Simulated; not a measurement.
# Sn2Ir: a trial structure relaxed, part 2 of 3

The task: take a trial cell of Sn2Ir to zero force and stress.

DFT PBE, scalar-relativistic, plane waves, PAW.

### 3 Coarse relaxation

input.yaml reads:

```yaml
crystal:
  lattice:
    - [6.10688038, 0.0, 0.0]
    - [0.0, 6.10688038, 0.0]
    - [0.0, 0.0, 2.25799103]
  atoms:
    - { symbol: Sn, position: [0.0, 0.5, 0.0] }
    - { symbol: Sn, position: [0.5, 0.0, 0.0] }
    - { symbol: Ir, position: [0.0, 0.0, 0.5] }
basis:
  ecutwfc: 420
kpoints:
  mp_grid: { grid: [4, 4, 8] }
hamiltonian:
  xc: pbe
scf:
  occupations: { method: gaussian, width: 0.1 }
  lower_state_search: "off"
output:
  forces: true
  stress: true
  eigenvalues: true
relax:
  adjacent_minimum: "off"
  f_tol: 0.04
  max_steps: 70
  cell: { stress_tol: 0.4 }
```

The run is started by

```bash
> dft run input.yaml --threads 1 --pin off --max-ram 2560MiB --backend cpu --events-out ev --progress --plain --runs-dir out
```

Output:

```text
Warning: RAYON_NUM_THREADS=1 ignored (pool sized by the plan → 1); use --threads N
Engine: dft, x86_64-unknown-linux-gnu
Pseudopotentials: kind: paw
Pseudopotential: Sn, paw, valence charge 14, recommended cutoff 420 eV (normal), Sn.paw
Pseudopotential: Ir, paw, valence charge 17, recommended cutoff 420 eV (normal), Ir.paw
Functional definition: PBE
  parameter kappa = 0.804
  parameter beta = 0.06672455060314922
  exchange = pbe_x(kappa = kappa, mu = beta*pi^2/3)
  correlation = pbe_c(beta = beta)
Crystal: 3 atoms, lattice volume = 84.209 Å³
Basis set: ecut = 420 eV, 1643 PW (Γ), exchange–correlation on 90×90×32 points (8 copies of the dense FFT grid, shifted against one another)
Bands: 27, of which v1, the nominal top of the filled ones, is band 23 counted from 1 (22 counted from 0)
Symmetry: 16 space group operations
Space group: P4/mmm (ITA 123), of the structure as read, at distance tolerance 4.4e-5 Å
k-points: 30 of 128
Non-local potential: Sn, projectors of the file, l = 0: 2, l = 1: 2, l = 2: 2, l = 3: 2
Non-local potential: Ir, projectors of the file, l = 0: 3, l = 1: 2, l = 2: 2, l = 3: 1
PAW form: soft (Blöchl's): semilocal exchange-correlation on the pseudo side does not see the compensation charge
PAW one-centre angular grid: Sn, 590 points (default); XC on 64 Gauss nodes
PAW one-centre angular grid: Ir, 590 points (default); XC on 64 Gauss nodes
Initial density: superposition of atomic densities (neutral atoms: chi_scale 0, normalization atom), corrected by the library's trained network
Initial wavefunctions: pseudopotential atomic-orbital guess
Functional: x = pbe(κ = 0.804, μ = 0.2195149727645171), c = pbe(β = 0.06672455060314922)
SCF iter   1: F=—  HF=-23977.282662 eV  |F-HF|=—  |Δ(HF+E_count)|=         —  Δρ=1.29e-2  dr2=2.61e-1  ethr=1.77e-3  ⟨swp⟩=6.4  Hψ=3753  notcnv=0
preconditioner: auto → LDOS  [metal: Δε(μ)=0.042 eV  Ē_g=16.486 eV  σ=0.100 eV  W_gap=0.23  n_scr=20 (ndim 8)  ℏωp=24.6 eV  f_vac=0.138  D(μ)=4.25/eV (n_scr^D=34)  β→1.0]
SCF iter   2: F=—  HF=-23977.252391 eV  |F-HF|=—  |Δ(HF+E_count)|=   3.03e-2  Δρ=5.87e-3  dr2=1.36e-2  ethr=5.80e-4  ⟨swp⟩=2.0  Hψ=1595  notcnv=0  defer=10
SCF iter   3: F=—  HF=-23977.248789 eV  |F-HF|=—  |Δ(HF+E_count)|=   3.60e-3  Δρ=1.69e-3  dr2=5.55e-3  ethr=3.01e-5  ⟨swp⟩=2.0  Hψ=1469  notcnv=0  defer=10
SCF iter   4: F=—  HF=-23977.248447 eV  |F-HF|=—  |Δ(HF+E_count)|=   3.43e-4  Δρ=8.40e-4  dr2=1.62e-3  ethr=1.23e-5  ⟨swp⟩=1.0  Hψ=795  notcnv=0  defer=10
SCF iter   5: F=—  HF=-23977.248301 eV  |F-HF|=—  |Δ(HF+E_count)|=   1.46e-4  Δρ=2.28e-4  dr2=1.16e-4  ethr=3.60e-6  ⟨swp⟩=1.1  Hψ=797  notcnv=0  defer=10
SCF iter   6: F=—  HF=-23977.248288 eV  |F-HF|=—  |Δ(HF+E_count)|=   1.24e-5  Δρ=6.21e-5  dr2=7.02e-6  ethr=2.57e-7  ⟨swp⟩=2.6  Hψ=1261  notcnv=0  defer=10
SCF iter   7: F=—  HF=-23977.248316 eV  |F-HF|=—  |Δ(HF+E_count)|=   2.80e-5  Δρ=2.33e-5  dr2=7.18e-7  ethr=1.56e-8  ⟨swp⟩=2.0  Hψ=1046  notcnv=0  defer=10
SCF iter   8: F=-23977.248316 eV  HF=-23977.248316 eV  |F-HF|=4.40e-8  |Δ(HF+E_count)|=   1.29e-7  Δρ=7.45e-6  dr2=9.09e-8  ethr=2.22e-10  ⟨swp⟩=7.2  Hψ=3427  notcnv=0
SCF 1 converged in 8 iterations: F = -23977.248316 eV  dr2 = 9.09e-8
relax step   1: F+E_penalty+E_count = -23977.24831634 eV  Δ(F+E_penalty+E_count) = +0.000e0 eV  max|allowed force component| = 4.523e-29 eV/Å  Δτ_max = 0.0000 Å  P = +26.553 GPa  Ω = 84.209 Å³  (8 SCF iters, dr2 threshold 1.00e-7 eV, accepted)
Crystal: 3 atoms, lattice volume = 87.808 Å³
Basis set: ecut = 420 eV, 1667 PW (Γ), exchange–correlation on 90×90×32 points (8 copies of the dense FFT grid, shifted against one another)
Initial density: handed on by an earlier stage of this run
Initial wavefunctions: those handed on with the density
iter 1 solved again at ethr=1.32e-4 eV; its pass at ethr=3.10e-3 eV (dr2=5.94e-2 eV) is discarded
SCF iter   1: F=—  HF=-23979.013725 eV  |F-HF|=—  |Δ(HF+E_count)|=         —  Δρ=6.86e-3  dr2=5.96e-2  ethr=1.32e-4  ⟨swp⟩=1.3  Hψ=4452  notcnv=0
preconditioner: auto → LDOS  [metal: Δε(μ)=0.055 eV  Ē_g=16.065 eV  σ=0.100 eV  W_gap=0.30  n_scr=20 (ndim 8)  ℏωp=24.1 eV  f_vac=0.133  D(μ)=2.98/eV (n_scr^D=20)  β→1.0]
SCF iter   2: F=—  HF=-23979.003264 eV  |F-HF|=—  |Δ(HF+E_count)|=   1.05e-2  Δρ=2.72e-3  dr2=3.44e-3  ethr=1.32e-4  ⟨swp⟩=2.0  Hψ=1121  notcnv=0
SCF iter   3: F=—  HF=-23979.003009 eV  |F-HF|=—  |Δ(HF+E_count)|=   2.55e-4  Δρ=1.17e-3  dr2=1.88e-3  ethr=7.65e-6  ⟨swp⟩=2.1  Hψ=1528  notcnv=0
SCF iter   4: F=—  HF=-23979.002808 eV  |F-HF|=—  |Δ(HF+E_count)|=   2.01e-4  Δρ=1.92e-4  dr2=3.78e-5  ethr=4.17e-6  ⟨swp⟩=1.8  Hψ=902  notcnv=0
SCF iter   5: F=—  HF=-23979.002842 eV  |F-HF|=—  |Δ(HF+E_count)|=   3.37e-5  Δρ=7.85e-5  dr2=5.57e-6  ethr=8.41e-8  ⟨swp⟩=2.0  Hψ=1472  notcnv=0
SCF iter   6: F=—  HF=-23979.002844 eV  |F-HF|=—  |Δ(HF+E_count)|=   2.11e-6  Δρ=3.26e-5  dr2=2.11e-6  ethr=1.24e-8  ⟨swp⟩=2.0  Hψ=1468  notcnv=0
SCF iter   7: F=—  HF=-23979.002845 eV  |F-HF|=—  |Δ(HF+E_count)|=   5.22e-7  Δρ=1.53e-5  dr2=3.84e-7  ethr=4.70e-9  ⟨swp⟩=1.7  Hψ=868  notcnv=0
SCF iter   8: F=-23979.002845 eV  HF=-23979.002845 eV  |F-HF|=1.82e-8  |Δ(HF+E_count)|=   8.03e-8  Δρ=4.14e-6  dr2=2.88e-8  ethr=6.67e-10  ⟨swp⟩=5.4  Hψ=3025  notcnv=0
SCF 2 converged in 8 iterations: F = -23979.002845 eV  dr2 = 2.88e-8
relax step   2: F+E_penalty+E_count = -23979.00284481 eV  Δ(F+E_penalty+E_count) = -1.755e0 eV  max|allowed force component| = 6.101e-29 eV/Å  Δτ_max = 0.0000 Å  P = +12.967 GPa  Ω = 87.808 Å³  energy of the carried Pulay correction = -2.594e-3 eV  (8 SCF iters, dr2 threshold 3.00e-7 eV, accepted)
Crystal: 3 atoms, lattice volume = 87.610 Å³
Basis set: ecut = 420 eV, 1705 PW (Γ), exchange–correlation on 90×90×32 points (8 copies of the dense FFT grid, shifted against one another)
iter 1 solved again at ethr=5.55e-4 eV; its pass at ethr=3.10e-3 eV (dr2=2.50e-1 eV) is discarded
SCF iter   1: F=—  HF=-23980.231565 eV  |F-HF|=—  |Δ(HF+E_count)|=         —  Δρ=1.05e-2  dr2=2.50e-1  ethr=5.55e-4  ⟨swp⟩=1.0  Hψ=4608  notcnv=0
preconditioner: auto → LDOS  [metal: Δε(μ)=0.026 eV  Ē_g=15.862 eV  σ=0.100 eV  W_gap=0.14  n_scr=20 (ndim 8)  ℏωp=24.1 eV  f_vac=0.111  D(μ)=2.64/eV (n_scr^D=12)  β→1.0]
SCF iter   2: F=—  HF=-23980.206718 eV  |F-HF|=—  |Δ(HF+E_count)|=   2.48e-2  Δρ=9.98e-3  dr2=8.14e-2  ethr=5.55e-4  ⟨swp⟩=2.1  Hψ=1413  notcnv=0
SCF iter   3: F=—  HF=-23980.188808 eV  |F-HF|=—  |Δ(HF+E_count)|=   1.79e-2  Δρ=2.08e-3  dr2=9.38e-3  ethr=1.81e-4  ⟨swp⟩=2.1  Hψ=1605  notcnv=0  defer=1
SCF iter   4: F=—  HF=-23980.187875 eV  |F-HF|=—  |Δ(HF+E_count)|=   9.32e-4  Δρ=4.33e-4  dr2=2.34e-4  ethr=2.09e-5  ⟨swp⟩=1.2  Hψ=804  notcnv=0  defer=1
SCF iter   5: F=—  HF=-23980.187872 eV  |F-HF|=—  |Δ(HF+E_count)|=   3.61e-6  Δρ=1.51e-4  dr2=1.78e-5  ethr=5.21e-7  ⟨swp⟩=2.0  Hψ=1335  notcnv=0  defer=1
SCF iter   6: F=—  HF=-23980.187873 eV  |F-HF|=—  |Δ(HF+E_count)|=   1.40e-6  Δρ=3.61e-5  dr2=1.19e-6  ethr=3.95e-8  ⟨swp⟩=2.0  Hψ=1349  notcnv=0  defer=1
SCF iter   7: F=-23980.187874 eV  HF=-23980.187874 eV  |F-HF|=5.97e-8  |Δ(HF+E_count)|=   9.87e-7  Δρ=9.99e-6  dr2=9.44e-8  ethr=6.67e-10  ⟨swp⟩=7.5  Hψ=3475  notcnv=0
SCF 3 converged in 7 iterations: F = -23980.187874 eV  dr2 = 9.44e-8
relax step   3: F+E_penalty+E_count = -23980.18787432 eV  Δ(F+E_penalty+E_count) = -1.185e0 eV  max|allowed force component| = 1.788e-29 eV/Å  Δτ_max = 0.0000 Å  P = +5.368 GPa  Ω = 87.610 Å³  energy of the carried Pulay correction = -3.672e-3 eV  (7 SCF iters, dr2 threshold 3.00e-7 eV, accepted)
[... from here on, the SCF cycles and remarks between the steps are left out ...]
relax step   4: F+E_penalty+E_count = -23981.11030999 eV  Δ(F+E_penalty+E_count) = -9.224e-1 eV  max|allowed force component| = 2.756e-28 eV/Å  Δτ_max = 0.0000 Å  P = +0.445 GPa  Ω = 84.360 Å³  energy of the carried Pulay correction = -3.503e-3 eV  (7 SCF iters, dr2 threshold 3.00e-7 eV, accepted)
relax step   5: F+E_penalty+E_count = -23981.75591327 eV  Δ(F+E_penalty+E_count) = -6.456e-1 eV  max|allowed force component| = 1.814e-29 eV/Å  Δτ_max = 0.0000 Å  P = +0.575 GPa  Ω = 78.243 Å³  energy of the carried Pulay correction = -1.690e-3 eV  (7 SCF iters, dr2 threshold 3.00e-7 eV, accepted)
relax step   6: F+E_penalty+E_count = -23982.48104844 eV  Δ(F+E_penalty+E_count) = -7.251e-1 eV  max|allowed force component| = 1.709e-29 eV/Å  Δτ_max = 0.0000 Å  P = +0.003 GPa  Ω = 72.721 Å³  energy of the carried Pulay correction = -1.212e-4 eV  (6 SCF iters, dr2 threshold 3.00e-7 eV, accepted)
relax step   7: F+E_penalty+E_count = -23982.84122792 eV  Δ(F+E_penalty+E_count) = -3.602e-1 eV  max|allowed force component| = 4.207e-30 eV/Å  Δτ_max = 0.0000 Å  P = +2.973 GPa  Ω = 67.093 Å³  energy of the carried Pulay correction = +1.699e-3 eV  (7 SCF iters, dr2 threshold 3.00e-7 eV, accepted)
relax step   8: F+E_penalty+E_count = -23982.86105300 eV  Δ(F+E_penalty+E_count) = -1.983e-2 eV  max|allowed force component| = 4.273e-30 eV/Å  Δτ_max = 0.0000 Å  P = -0.634 GPa  Ω = 68.711 Å³  energy of the carried Pulay correction = +3.256e-4 eV  (5 SCF iters, dr2 threshold 3.00e-7 eV, accepted)
relax step   9: F+E_penalty+E_count = -23982.86296330 eV  Δ(F+E_penalty+E_count) = -1.910e-3 eV  max|allowed force component| = 3.155e-29 eV/Å  Δτ_max = 0.0000 Å  P = -0.053 GPa  Ω = 68.243 Å³  energy of the carried Pulay correction = +5.550e-4 eV  (4 SCF iters, dr2 threshold 3.00e-7 eV, accepted)
relax step  10: F+E_penalty+E_count = -23983.00233278 eV  Δ(F+E_penalty+E_count) = -1.394e-1 eV  max|allowed force component| = 3.366e-29 eV/Å  Δτ_max = 0.0000 Å  P = +2.527 GPa  Ω = 68.243 Å³  stress off target by 7.86e0 GPa  SCF on the basis re-selected at this cell (its energy is not comparable with the rows above)  (7 SCF iters)
relax step  11: F+E_penalty+E_count = -23983.09215599 eV  Δ(F+E_penalty+E_count) = -8.982e-2 eV  max|allowed force component| = 4.441e-29 eV/Å  Δτ_max = 0.0000 Å  P = +1.798 GPa  Ω = 68.180 Å³  energy of the carried Pulay correction = -2.044e-5 eV  (7 SCF iters, dr2 threshold 3.00e-7 eV, accepted)
relax step  12: F+E_penalty+E_count = -23983.18636517 eV  Δ(F+E_penalty+E_count) = -9.421e-2 eV  max|allowed force component| = 1.551e-29 eV/Å  Δτ_max = 0.0000 Å  P = +2.376 GPa  Ω = 67.381 Å³  energy of the carried Pulay correction = +2.614e-4 eV  (6 SCF iters, dr2 threshold 3.00e-7 eV, accepted)
relax step  13: F+E_penalty+E_count = -23983.26383499 eV  Δ(F+E_penalty+E_count) = -7.747e-2 eV  max|allowed force component| = 2.156e-29 eV/Å  Δτ_max = 0.0000 Å  P = +2.801 GPa  Ω = 67.110 Å³  energy of the carried Pulay correction = +3.071e-4 eV  (6 SCF iters, dr2 threshold 3.00e-7 eV, accepted)
relax step  14: F+E_penalty+E_count = -23983.32322894 eV  Δ(F+E_penalty+E_count) = -5.939e-2 eV  max|allowed force component| = 1.288e-29 eV/Å  Δτ_max = 0.0000 Å  P = +0.683 GPa  Ω = 68.345 Å³  energy of the carried Pulay correction = -2.707e-4 eV  (5 SCF iters, dr2 threshold 3.00e-7 eV, accepted)
relax step  15: F+E_penalty+E_count = -23983.35299130 eV  Δ(F+E_penalty+E_count) = -2.976e-2 eV  max|allowed force component| = 1.306e-28 eV/Å  Δτ_max = 0.0000 Å  P = +0.064 GPa  Ω = 68.375 Å³  energy of the carried Pulay correction = -3.496e-4 eV  (5 SCF iters, dr2 threshold 3.00e-7 eV, accepted)
relax step  16: F+E_penalty+E_count = -23983.35936004 eV  Δ(F+E_penalty+E_count) = -6.369e-3 eV  max|allowed force component| = 1.083e-28 eV/Å  Δτ_max = 0.0000 Å  P = -0.016 GPa  Ω = 68.210 Å³  energy of the carried Pulay correction = -3.134e-4 eV  (5 SCF iters, dr2 threshold 3.00e-7 eV, accepted)
relax step  17: F+E_penalty+E_count = -23983.35698796 eV  Δ(F+E_penalty+E_count) = +2.372e-3 eV  max|allowed force component| = 2.317e-29 eV/Å  Δτ_max = 0.0000 Å  P = -0.016 GPa  Ω = 68.006 Å³  energy of the carried Pulay correction = -2.547e-4 eV  (6 SCF iters, rejected (line search))
relax step  18: F+E_penalty+E_count = -23983.35977785 eV  Δ(F+E_penalty+E_count) = -4.178e-4 eV  max|allowed force component| = 3.208e-29 eV/Å  Δτ_max = 0.0000 Å  P = -0.002 GPa  Ω = 68.154 Å³  energy of the carried Pulay correction = -2.963e-4 eV  (6 SCF iters, accepted)
relax step  19: F+E_penalty+E_count = -23983.38115539 eV  Δ(F+E_penalty+E_count) = -2.138e-2 eV  max|allowed force component| = 3.576e-29 eV/Å  Δτ_max = 0.0000 Å  P = +0.495 GPa  Ω = 68.154 Å³  stress off target by 1.56e0 GPa  SCF on the basis re-selected at this cell (its energy is not comparable with the rows above)  (6 SCF iters)
relax step  20: F+E_penalty+E_count = -23983.38485849 eV  Δ(F+E_penalty+E_count) = -3.703e-3 eV  max|allowed force component| = 3.366e-29 eV/Å  Δτ_max = 0.0000 Å  P = +0.434 GPa  Ω = 68.136 Å³  energy of the carried Pulay correction = +5.997e-6 eV  (4 SCF iters, dr2 threshold 3.00e-7 eV, accepted)
relax step  21: F+E_penalty+E_count = -23983.38429125 eV  Δ(F+E_penalty+E_count) = +5.672e-4 eV  max|allowed force component| = 3.313e-29 eV/Å  Δτ_max = 0.0000 Å  P = -0.639 GPa  Ω = 68.862 Å³  energy of the carried Pulay correction = -3.046e-4 eV  (4 SCF iters, dr2 threshold 3.00e-7 eV, rejected (line search))
relax step  22: F+E_penalty+E_count = -23983.38536871 eV  Δ(F+E_penalty+E_count) = -5.102e-4 eV  max|allowed force component| = 1.256e-29 eV/Å  Δτ_max = 0.0000 Å  P = +0.048 GPa  Ω = 68.386 Å³  energy of the carried Pulay correction = -1.014e-4 eV  (6 SCF iters, accepted)
iter 1 solved again at ethr=2.35e-8 eV; its pass at ethr=3.10e-3 eV (dr2=1.06e-5 eV) is discarded
SCF iter   1: F=—  HF=-23983.385470 eV  |F-HF|=—  |Δ(HF+E_count)|=         —  Δρ=6.69e-5  dr2=9.73e-8  ethr=2.35e-8  ⟨swp⟩=4.0  Hψ=6003  notcnv=0
preconditioner: auto → LDOS  [insulator: Δε(μ)=0.124 eV  Ē_g=16.404 eV  σ=0.100 eV  W_gap=0.56  n_scr=18 (ndim 8)  ℏωp=27.3 eV  f_vac=0.027  D(μ)=1.18/eV (n_scr^D=4)  ε∞_Penn≈3.8  β→1.0]
SCF iter   2: F=—  HF=-23983.385471 eV  |F-HF|=—  |Δ(HF+E_count)|=   1.03e-6  Δρ=4.30e-6  dr2=7.12e-9  ethr=2.16e-10  ⟨swp⟩=2.1  Hψ=1485  notcnv=0
SCF iter   3: F=—  HF=-23983.385471 eV  |F-HF|=—  |Δ(HF+E_count)|=   2.70e-9  Δρ=1.85e-6  dr2=2.08e-9  ethr=4.27e-12  ⟨swp⟩=6.7  Hψ=3687  notcnv=0
SCF iter   4: F=-23983.385471 eV  HF=-23983.385471 eV  |F-HF|=6.18e-11  |Δ(HF+E_count)|=  4.73e-11  Δρ=4.59e-7  dr2=7.81e-11  ethr=4.27e-12  ⟨swp⟩=4.8  Hψ=2586  notcnv=0
SCF 23 converged in 4 iterations: F = -23983.385471 eV  dr2 = 7.81e-11
relax step  23: F+E_penalty+E_count = -23983.38547075 eV  Δ(F+E_penalty+E_count) = -1.020e-4 eV  max|allowed force component| = 1.262e-29 eV/Å  Δτ_max = 0.0000 Å  P = +0.047 GPa  Ω = 68.386 Å³  stress off target by 1.37e-1 GPa  SCF on the basis re-selected at this cell (its energy is not comparable with the rows above)  (4 SCF iters)
basis re-selected at this cell: Δ(F+E_penalty+E_count) = -1.020e-4 eV, ΔP = -0.001 GPa vs the last step (what re-selecting the basis moved, of the pressure what is left beyond the Pulay correction that the steps carried, after the strain that the cell walked since its last selection, with what the two solves' SCF thresholds leave and, on support functions, any second-order correction that the steps lacked; it is no measure of the basis error at this ecutwfc). This SCF's stress stands 1.37e-1 GPa from its target on what of the cell is left free (relax.cell.stress_tol is 4.00e-1 GPa) and its largest allowed force component is 1.26e-29 eV/Å (relax.f_tol is 4.00e-2 eV/Å): within both
SCF converged after 4 iterations
Free energy (F): -23983.385471 eV
Harris-Foulkes:  -23983.385471 eV  (|F-HF|=6.18e-11)
Internal energy: -23983.379556 eV  (E = F + TS)
E sigma→0 (E₀):  -23983.382513 eV
Entropy (-TS):   -0.005915 eV (-1.972 meV/atom)
Fermi energy:    13.745157 eV
--- Per-component energies (eV) ---
  E_band       = -354.317672
  E_kinetic    = 1000.058213
  E_local      = -3527.336437  (includes V_loc(G=0)·N_el)
  E_nonlocal   = 11.016225
  E_hartree    = 1801.713182
  E_xc         = -1032.108162
  E_vxc        = -491.263282  (∫ρ·V_xc dr)
  E_paw        = -17501.059084  (= ΣΔE_a)
  E_vpaw       = -950.219229  (= ΣTr[D̂ρ^β])
  E_aug_tail   = 0.000057  (compensation charges beyond the density's cutoff)
  E_ewald      = -4735.663552
  E_smearing   = -0.005915  (= −TS)
  E_closure    = -0.000000  (closes the sum)
  Σ components = -23983.385471   (vs F -23983.385471, Δ=0.00e0)
--- Forces (eV/Å), atoms counted from 1 ---
  atom   1  Sn     0.00000000    -0.00000000     0.00000000
  atom   2  Sn     0.00000000     0.00000000     0.00000000
  atom   3  Ir     0.00000000     0.00000000     0.00000000
  max |Σ_I F_I| component: 1.89e-29 eV/Å
--- Stress (GPa, compression-positive) ---
        0.001238       0.000000       0.000000
        0.000000       0.001238       0.000000
        0.000000       0.000000       0.137208
  P = ⅓ Tr σ = 0.0466 GPa (0.466 kbar)
--- Band table (eV; the first three rows and the last of 30) ---
  k-point 0: bands = ["-77.7071", "-34.6581", "-34.6573", "-34.6573", "-8.1534", "-8.0677", "-7.9928", "-7.9275", "-7.9275", "-7.8857", "-7.8301", "-7.8301", "-7.7838", "-7.6969", "2.3722", "7.5992", "10.5215", "11.0121", "11.0121", "11.8054", "11.9278", "11.9278", "14.7848", "15.0804", "15.5608", "18.2817", "18.2817"]
  k-point 1: bands = ["-77.7070", "-34.6616", "-34.6571", "-34.6571", "-8.1522", "-8.0623", "-7.9810", "-7.9306", "-7.9306", "-7.8758", "-7.8324", "-7.8324", "-7.7777", "-7.6968", "2.5743", "7.7655", "10.4370", "10.4370", "10.5630", "11.8202", "12.6467", "12.6467", "13.4083", "14.4010", "16.5113", "18.5605", "18.5605"]
  k-point 2: bands = ["-77.7069", "-34.6700", "-34.6567", "-34.6567", "-8.1494", "-8.0507", "-7.9511", "-7.9383", "-7.9383", "-7.8565", "-7.8377", "-7.8377", "-7.7582", "-7.6963", "3.1590", "8.2614", "9.7541", "9.7541", "9.9580", "11.8565", "12.3373", "13.3316", "13.7842", "13.7842", "17.0023", "18.7238", "19.1727"]
  k-point 29: bands = ["-77.7067", "-34.6807", "-34.6563", "-34.6563", "-8.0216", "-8.0216", "-7.9817", "-7.9755", "-7.9235", "-7.9235", "-7.8568", "-7.8395", "-7.7282", "-7.7282", "6.4469", "6.4469", "9.5686", "10.6217", "11.1865", "11.1865", "11.3043", "11.9754", "12.1106", "13.5262", "14.2055", "14.2055", "17.9718"]
--- Relaxed structure (20 steps of the walk, 18 accepted, 3 SCFs on fresh bases) ---
  F+E_penalty+E_count = -23983.38547075 eV   max|allowed force component| = 1.262e-29 eV/Å   (the final SCF, on the basis selected at the relaxed cell)
  cell:  # Å, volume = 68.3857 Å³
    - [4.404261721586508, 1.7357742967501337e-33, 0.0]
    - [1.4674420383153303e-33, 4.404261721586508, 0.0]
    - [0.0, 0.0, 3.5254874843811344]
  atoms:
    - { symbol: Sn, position: [-2.0518700392669524e-36, 0.5, 0.0] }
    - { symbol: Sn, position: [0.5, 3.0060159742188852e-37, 0.0] }
    - { symbol: Ir, position: [-4.098065725717536e-36, -1.4802402103598863e-35, 0.5] }
```

It took 48 s on 1 thread of Intel Xeon 6975P-C (Granite Rapids), shared host; peak memory 0.46 GiB.

The steps of the relaxation:

```csv
step,E - E(step 1) (eV/cell),largest force component (eV/Å),pressure (GPa),volume (Å³)
1,0.0000,0.0000,26.55,84.21
2,-1.7545,0.0000,12.97,87.81
3,-2.9396,0.0000,5.37,87.61
4,-3.8620,0.0000,0.44,84.36
5,-4.5076,0.0000,0.57,78.24
6,-5.2327,0.0000,0.00,72.72
7,-5.5929,0.0000,2.97,67.09
8,-5.6127,0.0000,-0.63,68.71
9,-5.6146,0.0000,-0.05,68.24
10,-5.7540,0.0000,2.53,68.24
11,-5.8438,0.0000,1.80,68.18
12,-5.9380,0.0000,2.38,67.38
13,-6.0155,0.0000,2.80,67.11
14,-6.0749,0.0000,0.68,68.35
15,-6.1047,0.0000,0.06,68.37
16,-6.1110,0.0000,-0.02,68.21
17,-6.1087,0.0000,-0.02,68.01
18,-6.1115,0.0000,0.00,68.15
19,-6.1328,0.0000,0.49,68.15
20,-6.1365,0.0000,0.43,68.14
21,-6.1360,0.0000,-0.64,68.86
22,-6.1371,0.0000,0.05,68.39
23,-6.1372,0.0000,0.05,68.39
```

Step 1 is the start. Steps 10, 19, 23 each repeat the geometry before them on a plane-wave basis chosen anew, so the energy can jump there without any move. Steps 17, 21 were tried and not accepted.

|  | before | after | change |
| --- | --- | --- | --- |
| a (Å) | 6.107 | 4.404 | -27.9 % |
| b (Å) | 6.107 | 4.404 | -27.9 % |
| c (Å) | 2.258 | 3.525 | +56.1 % |
| volume (Å³/atom) | 28.07 | 22.80 | -18.8 % |
| shortest distance (Å) | 2.258 | 2.821 | +24.9 % |
| space group (0.01 Å) | P4/mmm | P4/mmm | same |

The run keeps the 16 symmetry operations of the start, so it could not have lowered the symmetry.

(Part 2 of 3 ends here.)
